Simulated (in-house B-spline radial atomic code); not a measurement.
**Cn²⁴⁺: excited configurations in jj coupling**

Wanted: excitation energies of Cn²⁴⁺ as differences of total energies (ΔSCF).

The numbers are computed with in-house B-spline radial atomic code version 1 (Dirac-Hartree-Fock, average of configuration, Fermi nucleus, basis-set limit), except any that are marked as measured or tabulated.

## Step 1: What is computed

- element: copernicium (Z = 112)
- charge: +24
- electrons: 88
- configuration: 1s2 2s2 2p6 3s2 3p6 3d10 4s2 4p6 4d10 4f14 5s2 5p6 5d10 5f-6 5f+2 6s2
- Hamiltonian: Dirac-Coulomb
- nucleus: Fermi, rms radius 6.072 fm

In configurations, a minus sign after the shell means j = l − 1/2 and a plus sign j = l + 1/2; the count of electrons follows.

The configuration is taken from the isoelectronic series, and need not be the lowest at this charge.

Input settings:

```ini
Z = 112
electrons = 88.0
configuration = 1s2 2s2 2p6 3s2 3p6 3d10 4s2 4p6 4d10 4f14 5s2 5p6 5d10 5f-6 5f+2 6s2
hamiltonian = dirac
method = hf
spin_polarised = False
nucleus = fermi
rms_radius = 6.071585889341805
mass_number = 285
atomic_mass = 285.177227
speed_of_light = 137.035999084
```

From the earlier run of the reference: total energy -47113.742655 hartree. Levels, eight at most:

| orbital | occupation | energy (eV) | <r> (bohr) |
| --- | --- | --- | --- |
| 5s1/2 | 2 | -1377.76 | 0.4513 |
| 5p1/2 | 2 | -1264.88 | 0.4589 |
| 5p3/2 | 4 | -1036.45 | 0.5335 |
| 5d3/2 | 4 | -871.05 | 0.5554 |
| 5d5/2 | 6 | -826.94 | 0.5766 |
| 6s1/2 | 2 | -639.59 | 0.8268 |
| 5f5/2 | 6 | -627.15 | 0.6217 |
| 5f7/2 | 2 | -616.53 | 0.6324 |

## Step 2: 1s2 2s2 2p6 3s2 3p6 3d10 4s2 4p6 4d10 4f14 5s2 5p6 5d-4 5d+5 5f-6 5f+2 6s2 10g-1

Input settings:

```ini
Z = 112
electrons = 88.0
configuration = 1s2 2s2 2p6 3s2 3p6 3d10 4s2 4p6 4d10 4f14 5s2 5p6 5d-4 5d+5 5f-6 5f+2 6s2 10g-1
hamiltonian = dirac
method = hf
spin_polarised = False
nucleus = fermi
rms_radius = 6.071585889341805
mass_number = 285
atomic_mass = 285.177227
speed_of_light = 137.035999084
```

Main fields of the result record, rounded:

```text
{
  "status": "converged",
  "scf [iteration, energy, orbital gradient]": [
    [1, -47008.5808299, 4.28],
    [2, -47078.6058443, 1.01],
    [3, -47086.0946139, 0.31],
    [4, -47086.8082612, 0.107],
    [5, -47086.8828257, 0.0337],
    [6, -47086.8929057, 0.00582],
    [7, -47086.8930492, 9.48e-05],
    [8, -47086.8930493, 5.5e-06],
    [9, -47086.8930493, 1.78e-07]
  ],
  "energy [hartree]": {"total": -47086.8930493, "kinetic": 67212.4496149, "nuclear": -128400.970157, "coulomb": 14749.1529845, "exact_exchange": -647.525491399},
  "breit [hartree]": {"gaunt": 88.55033, "retardation": -8.945706, "frequency_dependence": -2.547553},
  "qed [hartree]": {"uehling": -30.98619, "wichmann_kroll": 1.957733},
  "recoil [hartree]": 0.04387409,
  "orbitals [hartree, bohr; first row names the columns]": [
    ["name", "occ", "eps", "<r>"],
    ["1s1/2", 2.0, -7094.1921, 0.0098229],
    ["2s1/2", 2.0, -1468.1553, 0.040265],
    ["2p1/2", 2.0, -1429.011, 0.031271],
    ["2p3/2", 4.0, -1030.3557, 0.044627],
    ["3s1/2", 2.0, -413.92482, 0.10671],
    ["3p1/2", 2.0, -395.12865, 0.09871],
    ["3p3/2", 4.0, -298.02098, 0.12239],
    ["3d3/2", 4.0, -269.05622, 0.10446],
    ["3d5/2", 6.0, -252.43245, 0.11089],
    ["4s1/2", 2.0, -136.12849, 0.22887],
    ["4p1/2", 2.0, -126.93612, 0.22445],
    ["4p3/2", 4.0, -98.913603, 0.26656],
    ["4d3/2", 4.0, -84.686723, 0.25797],
    ["4d5/2", 6.0, -80.072752, 0.26944],
    ["4f5/2", 6.0, -61.511428, 0.2481],
    ["4f7/2", 8.0, -60.046022, 0.25382],
    ["5s1/2", 2.0, -51.805924, 0.45013],
    ["5p1/2", 2.0, -47.682558, 0.45766],
    ["5p3/2", 4.0, -39.140182, 0.53135],
    ["5d3/2", 4.0, -33.132717, 0.55227],
    ["5d5/2", 5.0, -31.480413, 0.57285],
    ["5f5/2", 6.0, -24.118328, 0.61493],
    ["5f7/2", 2.0, -23.657433, 0.62581],
    ["6s1/2", 2.0, -24.376014, 0.81924],
    ["10g7/2", 1.0, -3.4642474, 5.0036]
  ],
  "sum_r [bohr^k]": {"-1": 1147.328, "1": 31.06296, "2": 41.28186},
  "energy_minus_base [hartree]": 26.8496053
}
```

It took 5.1 s on 1 thread, shared host.

energy_minus_base is the energy less that of the reference run.

## Step 3: 1s2 2s2 2p6 3s2 3p6 3d10 4s2 4p6 4d10 4f14 5s2 5p6 5d10 5f-3 5f+5 6s2

Input settings:

```ini
Z = 112
electrons = 88.0
configuration = 1s2 2s2 2p6 3s2 3p6 3d10 4s2 4p6 4d10 4f14 5s2 5p6 5d10 5f-3 5f+5 6s2
hamiltonian = dirac
method = hf
spin_polarised = False
nucleus = fermi
rms_radius = 6.071585889341805
mass_number = 285
atomic_mass = 285.177227
speed_of_light = 137.035999084
```

Results of the run:

```text
{
  "status": "converged",
  "scf [iteration, energy, orbital gradient]": [
    [1, -47036.3961644, 4.26],
    [2, -47103.7568273, 0.965],
    [3, -47111.9526697, 0.303],
    [4, -47112.6966629, 0.101],
    [5, -47112.769458, 0.0323],
    [6, -47112.7802301, 0.00642],
    [7, -47112.7804042, 9.3e-05],
    [8, -47112.7804043, 5.36e-06],
    [9, -47112.7804043, 2.12e-07]
  ],
  "energy [hartree]": {"total": -47112.7804043, "kinetic": 67235.2047978, "nuclear": -128556.52648, "coulomb": 14857.4873023, "exact_exchange": -648.946024685},
  "breit [hartree]": {"gaunt": 88.5533, "retardation": -8.95082, "frequency_dependence": -2.548281},
  "qed [hartree]": {"uehling": -30.98429, "wichmann_kroll": 1.957619},
  "recoil [hartree]": 0.04388002,
  "orbitals [hartree, bohr; first row names the columns]": [
    ["name", "occ", "eps", "<r>"],
    ["1s1/2", 2.0, -7092.787, 0.0098229],
    ["2s1/2", 2.0, -1466.7569, 0.040266],
    ["2p1/2", 2.0, -1427.6013, 0.031272],
    ["2p3/2", 4.0, -1028.9701, 0.044628],
    ["3s1/2", 2.0, -412.58389, 0.10671],
    ["3p1/2", 2.0, -393.74427, 0.098711],
    ["3p3/2", 4.0, -296.71367, 0.12241],
    ["3d3/2", 4.0, -267.6319, 0.10445],
    ["3d5/2", 6.0, -251.15428, 0.1109],
    ["4s1/2", 2.0, -134.85048, 0.22891],
    ["4p1/2", 2.0, -125.63179, 0.22452],
    ["4p3/2", 4.0, -97.659689, 0.26668],
    ["4d3/2", 4.0, -83.389588, 0.25803],
    ["4d5/2", 6.0, -78.843782, 0.26934],
    ["4f5/2", 6.0, -60.146801, 0.24876],
    ["4f7/2", 8.0, -58.843348, 0.25396],
    ["5s1/2", 2.0, -50.669542, 0.45115],
    ["5p1/2", 2.0, -46.401531, 0.45826],
    ["5p3/2", 4.0, -38.188207, 0.53341],
    ["5d3/2", 4.0, -31.767993, 0.55499],
    ["5d5/2", 6.0, -30.596429, 0.5763],
    ["5f5/2", 3.0, -23.000973, 0.62131],
    ["5f7/2", 5.0, -22.733127, 0.63154],
    ["6s1/2", 2.0, -23.518963, 0.82644]
  ],
  "sum_r [bohr^k]": {"-1": 1148.717, "1": 26.77564, "2": 13.59184},
  "energy_minus_base [hartree]": 0.962250303
}
```

It took 1.7 s on 1 thread, shared host.

## Step 4: 1s2 2s2 2p6 3s2 3p6 3d10 4s2 4p6 4d10 4f14 5s2 5p6 5d10 5f+8 6s2

Settings: those of step 3 with these lines changed.

```diff
@@ -2,3 +2,3 @@
 electrons = 88.0
-configuration = 1s2 2s2 2p6 3s2 3p6 3d10 4s2 4p6 4d10 4f14 5s2 5p6 5d10 5f-3 5f+5 6s2
+configuration = 1s2 2s2 2p6 3s2 3p6 3d10 4s2 4p6 4d10 4f14 5s2 5p6 5d10 5f+8 6s2
 hamiltonian = dirac
```

Results of the run:

```text
{
  "status": "converged",
  "scf [iteration, energy, orbital gradient]": [
    [1, -47035.9409936, 4.27],
    [2, -47104.0666941, 0.948],
    [3, -47111.4083723, 0.307],
    [4, -47112.1017687, 0.108],
    [5, -47112.1747112, 0.0317],
    [6, -47112.184329, 0.00537],
    [7, -47112.1844702, 0.000109],
    [8, -47112.1844702, 5.7e-06],
    [9, -47112.1844702, 2.71e-07]
  ],
  "energy [hartree]": {"total": -47112.1844702, "kinetic": 67233.2463554, "nuclear": -128549.974359, "coulomb": 14856.5424798, "exact_exchange": -651.998946714},
  "breit [hartree]": {"gaunt": 88.53812, "retardation": -8.950925, "frequency_dependence": -2.548784},
  "qed [hartree]": {"uehling": -30.98457, "wichmann_kroll": 1.957638},
  "recoil [hartree]": 0.04388174,
  "orbitals [hartree, bohr; first row names the columns]": [
    ["name", "occ", "eps", "<r>"],
    ["1s1/2", 2.0, -7092.8481, 0.0098229],
    ["2s1/2", 2.0, -1466.8216, 0.040266],
    ["2p1/2", 2.0, -1427.6646, 0.031272],
    ["2p3/2", 4.0, -1029.0368, 0.044629],
    ["3s1/2", 2.0, -412.64168, 0.10671],
    ["3p1/2", 2.0, -393.76811, 0.098703],
    ["3p3/2", 4.0, -296.79141, 0.12241],
    ["3d3/2", 4.0, -267.61746, 0.10444],
    ["3d5/2", 6.0, -251.26334, 0.11091],
    ["4s1/2", 2.0, -134.89576, 0.22891],
    ["4p1/2", 2.0, -125.6602, 0.22453],
    ["4p3/2", 4.0, -97.709062, 0.26669],
    ["4d3/2", 4.0, -83.411664, 0.25794],
    ["4d5/2", 6.0, -78.902334, 0.2694],
    ["4f5/2", 6.0, -60.106037, 0.24886],
    ["4f7/2", 8.0, -58.94922, 0.2535],
    ["5s1/2", 2.0, -50.701954, 0.45106],
    ["5p1/2", 2.0, -46.314314, 0.45765],
    ["5p3/2", 4.0, -38.283179, 0.53338],
    ["5d3/2", 4.0, -31.521178, 0.5546],
    ["5d5/2", 6.0, -30.79933, 0.57599],
    ["5f7/2", 8.0, -22.805411, 0.63108],
    ["6s1/2", 2.0, -23.531037, 0.82612]
  ],
  "sum_r [bohr^k]": {"-1": 1148.658, "1": 26.79409, "2": 13.61767},
  "energy_minus_base [hartree]": 1.55818435
}
```

Wall time 1.6 s (1 thread, shared host).

## Step 5: Run with 1s2 2s2 2p6 3s2 3p6 3d10 4s2 4p6 4d10 4f14 5s2 5p6 5d10 5f-4 5f+4 6s2

Settings: those of step 4 with these lines changed.

```diff
@@ -2,3 +2,3 @@
 electrons = 88.0
-configuration = 1s2 2s2 2p6 3s2 3p6 3d10 4s2 4p6 4d10 4f14 5s2 5p6 5d10 5f+8 6s2
+configuration = 1s2 2s2 2p6 3s2 3p6 3d10 4s2 4p6 4d10 4f14 5s2 5p6 5d10 5f-4 5f+4 6s2
 hamiltonian = dirac
```

Results of the run:

```text
{
  "status": "converged",
  "scf [iteration, energy, orbital gradient]": [
    [1, -47036.6123745, 4.25],
    [2, -47104.0185165, 0.966],
    [3, -47112.2310631, 0.304],
    [4, -47112.9766566, 0.101],
    [5, -47113.0495051, 0.0322],
    [6, -47113.0603119, 0.00645],
    [7, -47113.0604855, 9.47e-05],
    [8, -47113.0604855, 5.68e-06],
    [9, -47113.0604855, 2.36e-07]
  ],
  "energy [hartree]": {"total": -47113.0604855, "kinetic": 67235.932526, "nuclear": -128558.915788, "coulomb": 14858.9216412, "exact_exchange": -648.998864547},
  "breit [hartree]": {"gaunt": 88.5597, "retardation": -8.950787, "frequency_dependence": -2.548111},
  "qed [hartree]": {"uehling": -30.9842, "wichmann_kroll": 1.957613},
  "recoil [hartree]": 0.04387953,
  "orbitals [hartree, bohr; first row names the columns]": [
    ["name", "occ", "eps", "<r>"],
    ["1s1/2", 2.0, -7092.7648, 0.0098229],
    ["2s1/2", 2.0, -1466.7333, 0.040266],
    ["2p1/2", 2.0, -1427.5783, 0.031272],
    ["2p3/2", 4.0, -1028.946, 0.044628],
    ["3s1/2", 2.0, -412.56264, 0.10671],
    ["3p1/2", 2.0, -393.73431, 0.098713],
    ["3p3/2", 4.0, -296.68582, 0.12241],
    ["3d3/2", 4.0, -267.63471, 0.10446],
    ["3d5/2", 6.0, -251.116, 0.1109],
    ["4s1/2", 2.0, -134.83369, 0.22891],
    ["4p1/2", 2.0, -125.62061, 0.22452],
    ["4p3/2", 4.0, -97.641634, 0.26668],
    ["4d3/2", 4.0, -83.380609, 0.25806],
    ["4d5/2", 6.0, -78.822688, 0.26932],
    ["4f5/2", 6.0, -60.158758, 0.24873],
    ["4f7/2", 8.0, -58.806557, 0.254],
    ["5s1/2", 2.0, -50.657556, 0.45119],
    ["5p1/2", 2.0, -46.429437, 0.45847],
    ["5p3/2", 4.0, -38.15558, 0.53343],
    ["5d3/2", 4.0, -31.849281, 0.55512],
    ["5d5/2", 6.0, -30.527934, 0.5764],
    ["5f5/2", 4.0, -23.016963, 0.62133],
    ["5f7/2", 4.0, -22.708149, 0.63183],
    ["6s1/2", 2.0, -23.514425, 0.82657]
  ],
  "sum_r [bohr^k]": {"-1": 1148.738, "1": 26.76872, "2": 13.582},
  "energy_minus_base [hartree]": 0.682169074
}
```

It took 1.7 s on 1 thread, shared host.

## Step 6: Energies above the reference

| net move | configuration | energy above the reference (eV) | largest <r> (bohr) |
| --- | --- | --- | --- |
| 2×5f5/2 → 2×5f7/2 | 1s2 2s2 2p6 3s2 3p6 3d10 4s2 4p6 4d10 4f14 5s2 5p6 5d10 5f-4 5f+4 6s2 | 18.563 | 0.827 |
| 3×5f5/2 → 3×5f7/2 | 1s2 2s2 2p6 3s2 3p6 3d10 4s2 4p6 4d10 4f14 5s2 5p6 5d10 5f-3 5f+5 6s2 | 26.184 | 0.826 |
| 6×5f5/2 → 6×5f7/2 | 1s2 2s2 2p6 3s2 3p6 3d10 4s2 4p6 4d10 4f14 5s2 5p6 5d10 5f+8 6s2 | 42.400 | 0.826 |
| 5d5/2 → 10g7/2 | 1s2 2s2 2p6 3s2 3p6 3d10 4s2 4p6 4d10 4f14 5s2 5p6 5d-4 5d+5 5f-6 5f+2 6s2 10g-1 | 730.61 | 5.00 |

What this shows: The energies run from 18.563 eV (2×5f5/2 → 2×5f7/2) to 730.61 eV (5d5/2 → 10g7/2). 1 of them lies more than 2 % above the ionisation threshold that Koopmans' theorem gives (616.53 eV), where such states can decay by emitting an electron. These are averages over configurations, without correlation, not spectroscopic levels.
